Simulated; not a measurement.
**CrCdB3: a trial structure relaxed**

Where does CrCdB3 go from the start given, tetragonal perovskite type (P4mm, No. 99)?

Program: an electronic-structure code. Level of theory: DFT PBE, scalar-relativistic, plane waves, PAW. These are calculated values, not measurements.

### 1 The system as given

The structure is tetragonal, space group P4mm (No. 99). The conventional cell has a = 3.601 Å, b = 3.601 Å, c = 3.646 Å, α = 90.00°, β = 90.00°, γ = 90.00°. Around Cr (site symmetry 4mm) lie 6 B at 1.68 to 1.97 Å. Cd (site symmetry 4mm) has 12 B at 2.52 to 2.60 Å in its first shell of neighbours. Around B (site symmetry 4mm) lie 2 Cr at 1.68 to 1.97 Å. Around B (site symmetry 2mm) lie 2 Cr at 1.80 Å and 4 Cd at 2.52 to 2.60 Å.

Structure file:

```cif
data_structure
_symmetry_space_group_name_H-M 'P4mm'
_symmetry_Int_Tables_number 99
_cell_length_a 3.6009
_cell_length_b 3.6009
_cell_length_c 3.6461
_cell_angle_alpha 90.000
_cell_angle_beta 90.000
_cell_angle_gamma 90.000
_cell_volume 47.28
loop_
_atom_site_label
_atom_site_type_symbol
_atom_site_symmetry_multiplicity
_atom_site_Wyckoff_symbol
_atom_site_fract_x
_atom_site_fract_y
_atom_site_fract_z
_atom_site_occupancy
Cr1 Cr 1 b 0.50000 0.50000 0.51500 1
Cd1 Cd 1 a 0.00000 0.00000 0.00000 1
B1 B 1 b 0.50000 0.50000 0.97500 1
B2 B 2 c 0.00000 0.50000 0.48500 1
```

### 2 Quick check of gap, pressure and forces

The input, input.yaml:

```yaml
crystal:
  lattice:
    - [3.6009433854, 0.0, 0.0]
    - [0.0, 3.6009433854, 0.0]
    - [0.0, 0.0, 3.6460679893]
  atoms:
    - { symbol: Cr, position: [0.5, 0.5, 0.515], spin: 3.0 }
    - { symbol: Cd, position: [0.0, 0.0, 0.0] }
    - { symbol: B, position: [0.5, 0.5, 0.975] }
    - { symbol: B, position: [0.0, 0.5, 0.485] }
    - { symbol: B, position: [0.5, 0.0, 0.485] }
basis:
  ecutwfc: 420
kpoints:
  mp_grid: { grid: [6, 6, 6] }
hamiltonian:
  xc: pbe
scf:
  occupations: { method: gaussian, width: 0.1 }
  lower_state_search: "off"
output:
  forces: true
  stress: true
  eigenvalues: true
  populations: true
magnetization:
  spin_polarized: true
```

Command:

```sh
$ dft run input.yaml --threads 1 --pin off --max-ram 2560MiB --backend cpu --events-out ev --progress --plain --runs-dir out
```

Standard output, cut to the lines that bear on the results:

```text
[...]
SCF converged after 15 iterations
Magnetization: -0.0000 μB (21.5000 up, 21.5000 down)
Absolute magnetization: 0.0000 μB (∫|ρ↑−ρ↓|, with the PAW one-centre terms)
Spin contamination: 0.0000 ħ² per cell (⟨S²⟩ above its minimum at these occupations)
Per-site moments (μB) at R_I (Å): [(-1.4178830068742002e-7, 0.6918414009696751), (2.8745332541040308e-9, 1.0409995665924805), (-1.572667161780781e-6, 0.6918414009696751), (8.111426283574665e-7, 0.7440638761311481), (8.111426282214973e-7, 0.7440638761311481)]
Free energy (F): -12092.094601 eV
[...]
E sigma→0 (E₀):  -12092.087104 eV
Entropy (-TS):   -0.014995 eV (-2.999 meV/atom)
Fermi energy:    16.256119 eV
[...]
  atom   2  Cd     0.00000000     0.00000000    -0.44594000
  atom   3  B     -0.00000000     0.00000000     5.16073706
  atom   4  B      0.00000000     0.00000000     0.06929129
  atom   5  B      0.00000000     0.00000000     0.06929129
[...]
--- Stress (GPa, compression-positive) ---
       59.480886       0.000000      -0.000000
        0.000000      59.480886       0.000000
       -0.000000       0.000000      61.121961
  P = ⅓ Tr σ = 60.0279 GPa (600.279 kbar)
--- Band table (eV; the first three rows and the last of 80) ---
[...]
--- Löwdin populations: 5 sites ---
  site symbol       q [e]    m [muB]
     0     Cr     14.0522    -0.0000
     1     Cd     18.3146    -0.0000
     2      B      3.5107    -0.0000
     3      B      3.4891     0.0000
     4      B      3.4891     0.0000
  spilling = 0.003358 (of n_electrons = 43.000000)
```

Wall time 26 s (1 thread of Arm Neoverse V1, shared host); peak memory 0.39 GiB.

Site by site:

```
atom  Löwdin electrons
 Cr1             14.05
 Cd2             18.31
  B3              3.51
  B4              3.49
  B5              3.49
```

From the probe: pressure 60.0 GPa, largest force 5.16 eV/Å, gap on this mesh none (metal). With stress or forces this large, a rough relaxation on a coarse mesh goes ahead of the careful one.

(Continued in part 2 of 3.)
